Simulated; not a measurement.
# N₂ on a two-dimensional sheet of InAs of the honeycomb type: a line through a two-coordinate scan, part 2 of 2

Aim: follow the energy of N₂ on a two-dimensional sheet of InAs of the honeycomb type (2 atoms of substrate and one adsorbate in a 1 × 1 cell) along one coordinate, height of N3 above the plane of In1, with the other held at tilt of the N3-N4 axis from the surface normal = 30°.

DFT PBE+D3(BJ), scalar-relativistic, plane waves, PAW. The steps go on from the part before.

## 7. Point (30°, 2.49 Å)

input.yaml

```yaml
crystal:
  lattice:
    - [4.3353545871, 0.0, 0.0]
    - [-2.1676772936, 3.7545272069, 0.0]
    - [0.0, 0.0, 18.6695315915]
  atoms:
    - { symbol: In, position: [0.3333333333, 0.6666666667, 0.2501150909] }
    - { symbol: As, position: [0.6666666667, 0.3333333333, 0.2142528312] }
    - { symbol: "N", position: [0.0, 0.5, 0.3834874783] }
    - { symbol: "N", position: [-0.1491532673, 0.4254234975, 0.4354410288] }
basis:
  ecutwfc: 420
kpoints:
  mp_grid: { grid: [6, 6, 1] }
hamiltonian:
  xc: pbe
  pseudopotentials: { kind: paw, paw: { folder: soft_1 } }
  dispersion: d3bj
scf:
  occupations: { method: gaussian, width: 0.05 }
output:
  forces: true
  eigenvalues: true
  write_density: true
  write_potential: true
  elf: true
  volumetric_format: npy
efield:
  axis: 3
  dipole_correction: true
  ramp_width: 0.04
```

Command:

```console
$ dft run input.yaml --threads 1 --pin off --max-ram 3072MiB --backend cpu --events-out ev --progress --plain --runs-dir out
```

The log of the run:

```text
Warning: RAYON_NUM_THREADS=1 ignored (pool sized by the plan → 1); use --threads N
Engine: dft, aarch64-unknown-linux-gnu
Pseudopotentials: kind: paw
Pseudopotential: In, paw, valence charge 13, recommended cutoff 420 eV (normal), <dir>
Pseudopotential: As, paw, valence charge 15, recommended cutoff 420 eV (normal), <dir>
Pseudopotential: N, paw, valence charge 5, recommended cutoff 420 eV (normal), <dir>
Functional definition: PBE
  parameter kappa = 0.804
  parameter beta = 0.06672455060314922
  exchange = pbe_x(kappa = kappa, mu = beta*pi^2/3)
  correlation = pbe_c(beta = beta)
Crystal: 4 atoms, lattice volume = 303.888 Å³
Basis set: ecut = 420 eV, 5961 PW (Γ), exchange–correlation on 60×60×250 points (8 copies of the dense FFT grid, shifted against one another)
Bands: 23, of which v1, the nominal top of the filled ones, is band 19 counted from 1 (18 counted from 0)
Symmetry: 2 space group operations
Space group: Cm (ITA 8), of the structure as read, at distance tolerance 6.7e-5 Å
k-points: 13 of 36 (time reversal used)
Non-local potential: In, projectors of the file, l = 0: 2, l = 1: 2, l = 2: 2, l = 3: 1
Non-local potential: As, projectors of the file, l = 0: 2, l = 1: 2, l = 2: 3, l = 3: 1
Non-local potential: N, projectors of the file, l = 0: 2, l = 1: 2, l = 2: 1
PAW form: soft (Blöchl's): semilocal exchange-correlation on the pseudo side does not see the compensation charge
PAW one-centre angular grid: In, 590 points (default); XC on 64 Gauss nodes
PAW one-centre angular grid: As, 590 points (default); XC on 64 Gauss nodes
PAW one-centre angular grid: N, 110 points (default); XC on 64 Gauss nodes
Initial density: superposition of atomic densities (neutral atoms: chi_scale 0, normalization atom)
Initial wavefunctions: pseudopotential atomic-orbital guess
Functional: x = pbe(κ = 0.804, μ = 0.2195149727645171), c = pbe(β = 0.06672455060314922)
SCF iter   1: F=—  HF=-11223.112625 eV  |F-HF|=—  |Δ(HF+E_count)|=         —  Δρ=3.67e-2  dr2=3.64e0  ethr=3.10e-3  p=0.000 e·Å  D=1.36e-7 V/Å  ΔV_dip=-0.00 eV  dr2_dipole=1.33e-1  V_vac-E_F(+/−)=5.95/5.95 eV  ⟨swp⟩=7.2  Hψ=1587  notcnv=0
efield: sawtooth ramp at fractional position 0.8048 (placed from the atoms, in the widest stretch of the axis that holds none; the zero of the levels goes with the place), width 0.0400; the density the first Hamiltonian is built on has a dipole p = 0.000 e·Å; the dipole correction subtracts the counter field D = 1.36e-7 V/Å, which shifts the + side's vacuum level by -0.00 eV against the − side's; the planar-averaged density in the ramp window peaks in size at 5.0e-7 e/Å³
preconditioner: auto → Resta (q_TF=auto, 1.929 Å⁻¹)  ε∞=1.9  [insulator: Δε(μ)=1.131 eV  Ē_g=11.333 eV  σ=0.050 eV  W_gap=1.00  n_scr=40 (ndim 8)  ℏωp=10.9 eV  f_vac=0.625  D(μ)=0.00/eV (n_scr^D=0)  ε∞_Penn≈1.9  vacuum switching on, ρ_ref=9.3e-3 e/Å³]
SCF iter   2: F=—  HF=-11222.123854 eV  |F-HF|=—  |Δ(HF+E_count)|=   9.89e-1  Δρ=1.60e-2  dr2=7.17e-1  ethr=3.10e-3  p=0.188 e·Å  D=1.12e-1 V/Å  ΔV_dip=-2.09 eV  dr2_dipole=9.39e-2  V_vac-E_F(+/−)=3.90/5.99 eV  ⟨swp⟩=3.2  Hψ=691  notcnv=0
SCF iter   3: F=—  HF=-11222.048699 eV  |F-HF|=—  |Δ(HF+E_count)|=   7.52e-2  Δρ=8.65e-3  dr2=4.19e-1  ethr=1.89e-3  p=0.016 e·Å  D=9.68e-3 V/Å  ΔV_dip=-0.18 eV  dr2_dipole=9.34e-2  V_vac-E_F(+/−)=4.96/5.14 eV  ⟨swp⟩=4.2  Hψ=773  notcnv=0
SCF iter   4: F=—  HF=-11221.961563 eV  |F-HF|=—  |Δ(HF+E_count)|=   8.71e-2  Δρ=3.55e-3  dr2=2.84e-2  ethr=1.10e-3  p=0.113 e·Å  D=6.76e-2 V/Å  ΔV_dip=-1.26 eV  dr2_dipole=8.94e-5  V_vac-E_F(+/−)=4.01/5.28 eV  ⟨swp⟩=2.9  Hψ=487  notcnv=0
SCF iter   5: F=—  HF=-11221.962869 eV  |F-HF|=—  |Δ(HF+E_count)|=   1.31e-3  Δρ=2.75e-3  dr2=2.71e-2  ethr=7.48e-5  p=0.110 e·Å  D=6.57e-2 V/Å  ΔV_dip=-1.23 eV  dr2_dipole=3.54e-5  V_vac-E_F(+/−)=4.00/5.23 eV  ⟨swp⟩=2.0  Hψ=531  notcnv=0
SCF iter   6: F=—  HF=-11221.958538 eV  |F-HF|=—  |Δ(HF+E_count)|=   4.33e-3  Δρ=4.12e-4  dr2=6.48e-4  ethr=7.13e-5  p=0.114 e·Å  D=6.77e-2 V/Å  ΔV_dip=-1.26 eV  dr2_dipole=1.22e-4  V_vac-E_F(+/−)=3.92/5.18 eV  ⟨swp⟩=2.0  Hψ=515  notcnv=0
SCF iter   7: F=—  HF=-11221.958645 eV  |F-HF|=—  |Δ(HF+E_count)|=   1.07e-4  Δρ=1.51e-4  dr2=1.58e-4  ethr=1.70e-6  p=0.108 e·Å  D=6.45e-2 V/Å  ΔV_dip=-1.20 eV  dr2_dipole=2.47e-5  V_vac-E_F(+/−)=3.97/5.17 eV  ⟨swp⟩=3.0  Hψ=468  notcnv=0
SCF iter   8: F=—  HF=-11221.958665 eV  |F-HF|=—  |Δ(HF+E_count)|=   1.98e-5  Δρ=4.84e-5  dr2=8.04e-6  ethr=4.16e-7  p=0.110 e·Å  D=6.53e-2 V/Å  ΔV_dip=-1.22 eV  dr2_dipole=8.70e-8  V_vac-E_F(+/−)=3.95/5.17 eV  ⟨swp⟩=2.0  Hψ=327  notcnv=0
SCF iter   9: F=—  HF=-11221.958696 eV  |F-HF|=—  |Δ(HF+E_count)|=   3.10e-5  Δρ=1.01e-5  dr2=3.59e-7  ethr=2.12e-8  p=0.110 e·Å  D=6.52e-2 V/Å  ΔV_dip=-1.22 eV  dr2_dipole=1.25e-8  V_vac-E_F(+/−)=3.95/5.17 eV  ⟨swp⟩=2.5  Hψ=445  notcnv=0
SCF iter  10: F=-11221.958696 eV  HF=-11221.958696 eV  |F-HF|=2.08e-9  |Δ(HF+E_count)|=   4.08e-7  Δρ=2.07e-6  dr2=2.19e-8  ethr=2.63e-10  p=0.110 e·Å  D=6.52e-2 V/Å  ΔV_dip=-1.22 eV  dr2_dipole=2.42e-9  V_vac-E_F(+/−)=3.95/5.17 eV  ⟨swp⟩=11.4  Hψ=2313  notcnv=0
SCF 1 converged in 10 iterations: F = -11221.958696 eV  dr2 = 2.19e-8
WARN: The output density's exchange-correlation potential varies sharply where the density is thin. Do not read a vacuum level from v_tot or v_xc, or from such a field of the output density. On a cell that repeats whose density bears no net charge and no dipole along the vacuum's axis use v_es (v_loc + v_h of the components); under efield.dipole_correction with no amplitude use v_es + v_field, which holds any external_charges[].barrier, or the levels of the report's work_function block, which leave it out; under a non-zero efield.amplitude the vacuum is tilted and has no level; on a cell that repeats and bears such a dipole with no correction it is tilted too, and efield.dipole_correction with no amplitude gives each side of its ramp a level where efield: is served; in a cell that repeats whose density bears a net charge (total_charge, or a fill off its count) it is curved and has none; of a slab under crystal.periodic whose density bears no net charge use v_es, which has a level on each side, short of where the two are joined; of another it falls or rises all the way out and has none; of a slab beside external_charges read slab_vacuum_level instead, which it has where they leave it neutral. The grid or the basis barely resolves most such structure, and the values can differ between equally converged runs; as a rule a tighter scf.convergence.dr2_threshold does not remove it. Where the density itself ripples (under the LDA too) a higher basis.ecutwfc lessens it. The files hold the spikes' plane waves up to the density's cutoff. Files: v_tot_of_output_density and the like, and their columns of v_z.tsv (output.write_potential); v_xc_of_output_density and the like, and their columns of v_comp_z.tsv (output.write_potential_components). Measured: with its Gaussian average of σ = 0.25 Å subtracted twice, the exchange-correlation potential is over 0.1 eV at 365 of the grid points where the equally averaged density (valence and model cores) is under 1e-3 e/Å³, and 0.886 eV at the most among them, at an averaged density of 8.9e-4 e/Å³. The input density's (outcome.potential() and, of a run that writes arrays, v_tot and v_xc) is over 0.1 eV, so measured, at 361 points of its own thin density, 0.886 eV at the most. See output.write_potential in the manual, Limitations
SCF converged after 10 iterations
Free energy (F): -11221.958696 eV
Harris-Foulkes:  -11221.958696 eV  (|F-HF|=2.08e-9)
Internal energy: -11221.958696 eV  (E = F + TS)
E sigma→0 (E₀):  -11221.958696 eV
Fermi energy:    -1.516597 eV
Dipole field:    D = 0.065274 V/Å  (p = 0.109620 e·Å, saw-weighted, corrected)
Work function:   Φ+ = 3.9538 eV   Φ− = 5.1725 eV
Levels:          The Fermi level and band energies are counted from a zero that moves with the ramp; work functions are not
--- Per-component energies (eV) ---
  E_band       = -696.968755
  E_kinetic    = 559.813095
  E_local      = -17369.405869  (includes V_loc(G=0)·N_el)
  E_nonlocal   = 7.761904
  E_hartree    = 8418.277299
  E_xc         = -325.995174
  E_vxc        = -304.875528  (∫ρ·V_xc dr)
  E_paw        = -6477.992323  (= ΣΔE_a)
  E_vpaw       = -428.994633  (= ΣTr[D̂ρ^β])
  E_aug_tail   = 0.001749  (compensation charges beyond the density's cutoff)
  E_efield     = 0.003578  (sawtooth field / dipole correction)
  E_vefield    = 2.181502  (∫n·V_field dr)
  E_ewald      = 3966.004861
  E_disp       = -0.427815  (pairwise vdW)
  E_smearing   = -0.000000  (= −TS)
  E_closure    = -0.000000  (closes the sum)
  Σ components = -11221.958696   (vs F -11221.958696, Δ=0.00e0)
--- Forces (eV/Å), atoms counted from 1 ---
  atom   1  In     0.12544776     0.07242730    -0.29517819
  atom   2  As    -0.18405210    -0.10626253    -0.21998439
  atom   3  N     -0.66101526    -0.38163734     2.17989324
  atom   4  N      0.71962898     0.41547798    -1.66478017
  max |Σ_I F_I| component: 4.95e-5 eV/Å
--- Band table (eV; the first three rows and the last of 13) ---
  k-point 0: bands = ["-36.3138", "-36.3114", "-36.2587", "-36.2586", "-36.2448", "-25.6976", "-16.0666", "-15.9573", "-15.9463", "-15.8778", "-15.8578", "-12.4618", "-11.5163", "-9.1817", "-9.1650", "-8.4242", "-3.7545", "-1.9263", "-1.9228", "-1.1112", "-0.1388", "-0.0054", "1.8508"]
  k-point 1: bands = ["-36.3139", "-36.3114", "-36.2588", "-36.2586", "-36.2448", "-25.6951", "-16.0624", "-15.9644", "-15.9441", "-15.8746", "-15.8564", "-12.2762", "-11.4900", "-9.2433", "-9.1776", "-8.3800", "-4.3962", "-2.8931", "-2.3056", "-0.2297", "-0.0807", "0.3671", "1.9206"]
  k-point 2: bands = ["-36.3140", "-36.3113", "-36.2588", "-36.2586", "-36.2447", "-25.6900", "-16.0656", "-15.9703", "-15.9406", "-15.8793", "-15.8380", "-11.8901", "-11.3526", "-9.3527", "-9.1957", "-8.3276", "-6.0376", "-2.9291", "-2.5527", "-0.3234", "-0.1159", "0.4409", "1.4009"]
  k-point 12: bands = ["-36.3136", "-36.3117", "-36.2587", "-36.2587", "-36.2447", "-25.6867", "-16.0614", "-15.9797", "-15.9431", "-15.8888", "-15.8177", "-11.7092", "-11.2293", "-9.3540", "-9.2456", "-8.3682", "-6.6803", "-3.1831", "-2.4741", "0.0402", "0.0872", "0.1171", "1.0945"]
```

It took 14 s on 1 thread of Arm Neoverse V1, shared host; peak memory 0.45 GiB.

This gives gap on the mesh 0.81 eV; ionisation potential 4.36 eV (top face), 5.58 eV (bottom face); electron affinity 3.55 eV (top face), 4.77 eV (bottom face); dipole along +c 0.110 e·Å per cell.

The maps below are laid out on this run's own conventional cell (a, b, c = 7.509, 4.335, 18.670 Å).

Density in a lattice plane of the grid's cell (edges 7.51 and 18.67 Å, at 0.000 of the third edge), which holds In and As and N.

Ten even steps from ' ' (0.00 e/Å³) to '@' (14.87 e/Å³):
```
                    
                    
                    
                    
                    
                    
                    
                    
                    
                    
        ::          
        ..::        
          ..        
                    
            --++    
      @@::          
                    
                    
                    
                    
```
Columns run along the first of these edges and rows up along the second, over one cell in 10 and 20 even steps from the bottom left corner. Atoms in the plane (fractional): In at (0.67, 0.25), As at (0.33, 0.21), N at (0.50, 0.38), N at (0.43, 0.44).

ELF in the same plane.

Values, 12 rows by 6 columns:
```
0.00 0.00 0.00 0.00 0.00 0.00
0.00 0.00 0.00 0.00 0.00 0.00
0.00 0.00 0.00 0.00 0.00 0.00
0.00 0.00 0.00 0.00 0.00 0.00
0.00 0.00 0.01 0.01 0.00 0.00
0.00 0.01 0.85 0.71 0.01 0.00
0.00 0.01 0.76 0.83 0.30 0.00
0.00 0.10 0.05 0.73 0.07 0.14
0.02 0.47 0.45 0.46 0.01 0.26
0.01 0.60 0.78 0.57 0.14 0.06
0.00 0.10 0.40 0.06 0.00 0.00
0.00 0.00 0.00 0.00 0.00 0.00
```
Columns run along the first of these edges and rows up along the second, over one cell in 6 and 12 even steps from the bottom left corner. Atoms in the plane (fractional): In at (0.67, 0.25), As at (0.33, 0.21), N at (0.50, 0.38), N at (0.43, 0.44).

Both are smooth fields of the valence electrons: close to the nuclei they are not physical.

The highest ELF values outside the cores: 0.96 beside N, off the lines to its neighbours, 0.7 Å from N; 0.86 beside As, off the lines to its neighbours, 1.4 Å from As; 0.84 between the atoms, 0.6 Å from N.

## 8. Grid point (30°, 2.99 Å)

input.yaml: that of step 7 with these lines changed.

```diff
@@ -8,4 +8,4 @@
     - { symbol: As, position: [0.6666666667, 0.3333333333, 0.2142528312] }
-    - { symbol: "N", position: [0.0, 0.5, 0.3834874783] }
-    - { symbol: "N", position: [-0.1491532673, 0.4254234975, 0.4354410288] }
+    - { symbol: "N", position: [0.0, 0.5, 0.4102690822] }
+    - { symbol: "N", position: [-0.1491532673, 0.4254234975, 0.4622226327] }
 basis:
@@ -23,6 +23,2 @@
   eigenvalues: true
-  write_density: true
-  write_potential: true
-  elf: true
-  volumetric_format: npy
 efield:
```

Command:

```console
$ dft run input.yaml --threads 1 --pin off --max-ram 3072MiB --backend cpu --events-out ev --progress --plain --runs-dir out
```

The log of the run (excerpt; [...] marks lines left out):

```text
Warning: RAYON_NUM_THREADS=1 ignored (pool sized by the plan → 1); use --threads N
[...]
[... 5 set-up lines as earlier in the session ...]
[...]
Crystal: 4 atoms, lattice volume = 303.888 Å³
Basis set: ecut = 420 eV, 5961 PW (Γ), exchange–correlation on 60×60×250 points (8 copies of the dense FFT grid, shifted against one another)
Bands: 23, of which v1, the nominal top of the filled ones, is band 19 counted from 1 (18 counted from 0)
[... 2 set-up lines as earlier in the session ...]
k-points: 13 of 36 (time reversal used)
[...]
SCF iter   9: F=-11222.099192 eV  HF=-11222.099192 eV  |F-HF|=5.30e-8  |Δ(HF+E_count)|=   3.50e-7  Δρ=5.06e-6  dr2=6.31e-8  ethr=2.63e-10  p=0.100 e·Å  D=5.94e-2 V/Å  ΔV_dip=-1.11 eV  dr2_dipole=1.35e-12  V_vac-E_F(+/−)=3.97/5.08 eV  ⟨swp⟩=4.8  Hψ=1539  notcnv=0
[...]
SCF converged after 9 iterations
Free energy (F): -11222.099192 eV
[...]
E sigma→0 (E₀):  -11222.099192 eV
Fermi energy:    -1.487918 eV
Dipole field:    D = 0.059377 V/Å  (p = 0.099717 e·Å, saw-weighted, corrected)
Work function:   Φ+ = 3.9704 eV   Φ− = 5.0789 eV
Levels:          The Fermi level and band energies are counted from a zero that moves with the ramp; work functions are not
[...]
--- Forces (eV/Å), atoms counted from 1 ---
  atom   1  In     0.02805212     0.01619590    -0.06558425
  atom   2  As    -0.05404507    -0.03120294    -0.05111173
  atom   3  N     -0.88559267    -0.51129717     2.08887026
  atom   4  N      0.91157861     0.52630016    -1.97213392
[...]
--- Band table (eV; the first three rows and the last of 13) ---
[... band rows left out ...]
[...]
```

It took 11 s on 1 thread of Arm Neoverse V1, shared host; peak memory 0.44 GiB.

Read from this run: gap on the mesh 0.85 eV; ionisation potential 4.39 eV (top face), 5.50 eV (bottom face); electron affinity 3.55 eV (top face), 4.66 eV (bottom face); dipole along +c 0.100 e·Å per cell.

## 9. Changing settings: starting moments, occupations.method tetrahedron, spin_polarized true, width left out

input.yaml

```yaml
crystal:
  lattice:
    - [4.3353545871, 0.0, 0.0]
    - [-2.1676772936, 3.7545272069, 0.0]
    - [0.0, 0.0, 18.6695315915]
  atoms:
    - { symbol: In, position: [0.3333333333, 0.6666666667, 0.2501150909], spin: 0.2 }
    - { symbol: As, position: [0.6666666667, 0.3333333333, 0.2142528312], spin: 0.2 }
    - { symbol: "N", position: [0.0, 0.5, 0.4102690822], spin: 0.2 }
    - { symbol: "N", position: [-0.1491532673, 0.4254234975, 0.4622226327], spin: 0.2 }
basis:
  ecutwfc: 420
kpoints:
  mp_grid: { grid: [6, 6, 1] }
hamiltonian:
  xc: pbe
  pseudopotentials: { kind: paw, paw: { folder: soft_1 } }
  dispersion: d3bj
scf:
  occupations: { method: tetrahedron }
output:
  forces: true
  eigenvalues: true
efield:
  axis: 3
  dipole_correction: true
  ramp_width: 0.04
magnetization:
  spin_polarized: true
```

Command:

```console
$ dft run input.yaml --threads 1 --pin off --max-ram 3072MiB --backend cpu --events-out ev --progress --plain --runs-dir out
```

The log of the run (excerpt; [...] marks lines left out):

```text
Warning: output.forces, output.stress, relax.cell or npt_langevin: where a Kohn–Sham band that disperses or a degenerate level is filled in part under the method tetrahedron, the forces or the stress that this run publishes need not agree with its energy (scf.occupations.method in the [...]
Warning: RAYON_NUM_THREADS=1 ignored (pool sized by the plan → 1); use --threads N
band count auto-derived: 25 (N_el = 38.0; filled up to band 19; 24 by the electrons, moments and atoms)
[...]
[... 5 set-up lines as earlier in the session ...]
[...]
Crystal: 4 atoms, lattice volume = 303.888 Å³
Basis set: ecut = 420 eV, 5961 PW (Γ), exchange–correlation on 60×60×250 points (8 copies of the dense FFT grid, shifted against one another)
Bands: 25, of which v1, the nominal top of the filled ones, is band 19 counted from 1 (18 counted from 0)
[... 1 set-up line as earlier in the session ...]
k-points: 13 of 36 (time reversal used)
[...]
WARN: the starting moments were not kept: the SCF closed with an absolute magnetisation of 2.8e-6 μB, where they sum to 0.8 μB in size (4 sites). That is at most 0.1 of that sum. Measured as dr2_m measures the in/out step, that magnetisation stands 2.1e-12 eV from none, at or under the [...]
this state was not tested for a lower state beside it, because cold or Methfessel-Paxton smearing, or corrected tetrahedra, fill the levels in a way that the test cannot read (fill_not_monotonic; see scf.lower_state_search)
SCF converged after 15 iterations
Magnetization: 0.0000 μB (19.0000 up, 19.0000 down)
Absolute magnetization: 0.0000 μB (∫|ρ↑−ρ↓|, with the PAW one-centre terms)
Spin contamination: 0.0000 ħ² per cell (⟨S²⟩ above its minimum at these occupations)
Per-site moments (μB) at R_I (Å): [(9.001355915309862e-9, 1.0687947714947008), (-1.1516425353012046e-7, 1.0687947714947008), (-5.038508784396456e-7, 0.46200000005357317), (2.1443146567915577e-7, 0.46200000005357317)]
Free energy (F): -11222.099192 eV
[...]
E sigma→0 (E₀):  -11222.099192 eV
Fermi energy:    -1.911982 eV
Dipole field:    D = 0.059376 V/Å  (p = 0.099716 e·Å, saw-weighted, corrected)
Work function:   Φ+ = 4.3945 eV   Φ− = 5.5030 eV
Levels:          The Fermi level and band energies are counted from a zero that moves with the ramp; work functions are not
[...]
--- Forces (eV/Å), atoms counted from 1 ---
  atom   1  In     0.02805799     0.01619929    -0.06560928
  atom   2  As    -0.05404470    -0.03120272    -0.05108353
  atom   3  N     -0.88551109    -0.51125007     2.08869459
  atom   4  N      0.91149958     0.52625453    -1.97200081
[...]
--- Band table (eV; the first three rows and the last of 26) ---
[... band rows left out ...]
[...]
```

Run time: 30 s. Hardware: 1 thread of Arm Neoverse V1, shared host; peak memory 0.52 GiB.

| run | ending | energy change | gap (eV) | force (eV/Å) | cycles | time |
| --- | --- | --- | --- | --- | --- | --- |
| step 8 | converged | 0 | 0.85 | 2.33 | 9 | 11 s |
| variant | converged | 0.0 meV/atom (σ→0) | 0.85 | 2.33 | 15 | 30 s |

With the changed spin polarisation and smearing the energy stays within 0.5 meV/atom: no moment survives, so both runs end on the same non-magnetic state.

## 10. What came out

This closing draws on all 2 parts.

```
height of N3 above the plane of In1 (Å)  step  energy (eV)  slope (eV per Å)  band gap on the k-mesh (eV)  dipole moment (e·Å)
                                   1.44     3         2.41              −6.2                         0.54                0.057
                                   1.66     4         1.39              −3.4                         0.53                0.081
                                   1.88     5         0.81              −2.0                         0.61                0.098
                                   2.14     6         0.42              −1.1                         0.74                0.108
                                   2.49     7         0.14              −0.5                         0.81                0.110
                                   2.99     8         0.00              −0.1                         0.85                0.100
```

Energies count from the lowest point of the line. Slopes come from the forces (and the stress, where the cell changes), not from differences of energies.

| run | outcome |
| --- | --- |
| step 9, run with starting moments, occupations.method tetrahedron, spin_polarized true, width left out (against step 8) | 0.0 meV/atom |

What this shows: Along this line the energy keeps falling to 2.99 Å, the edge of the range. The highest point computed, at 1.44 Å, lies 2.41 eV above the lowest. This is one cut through a surface in two coordinates; the map's lowest point lies off it. 

The gaps are Kohn-Sham values of a semilocal functional, not quasiparticle or optical gaps. Such gaps usually fall short of the measured ones. Spin-orbit coupling is left out, though the cell holds In; it can move the gap.
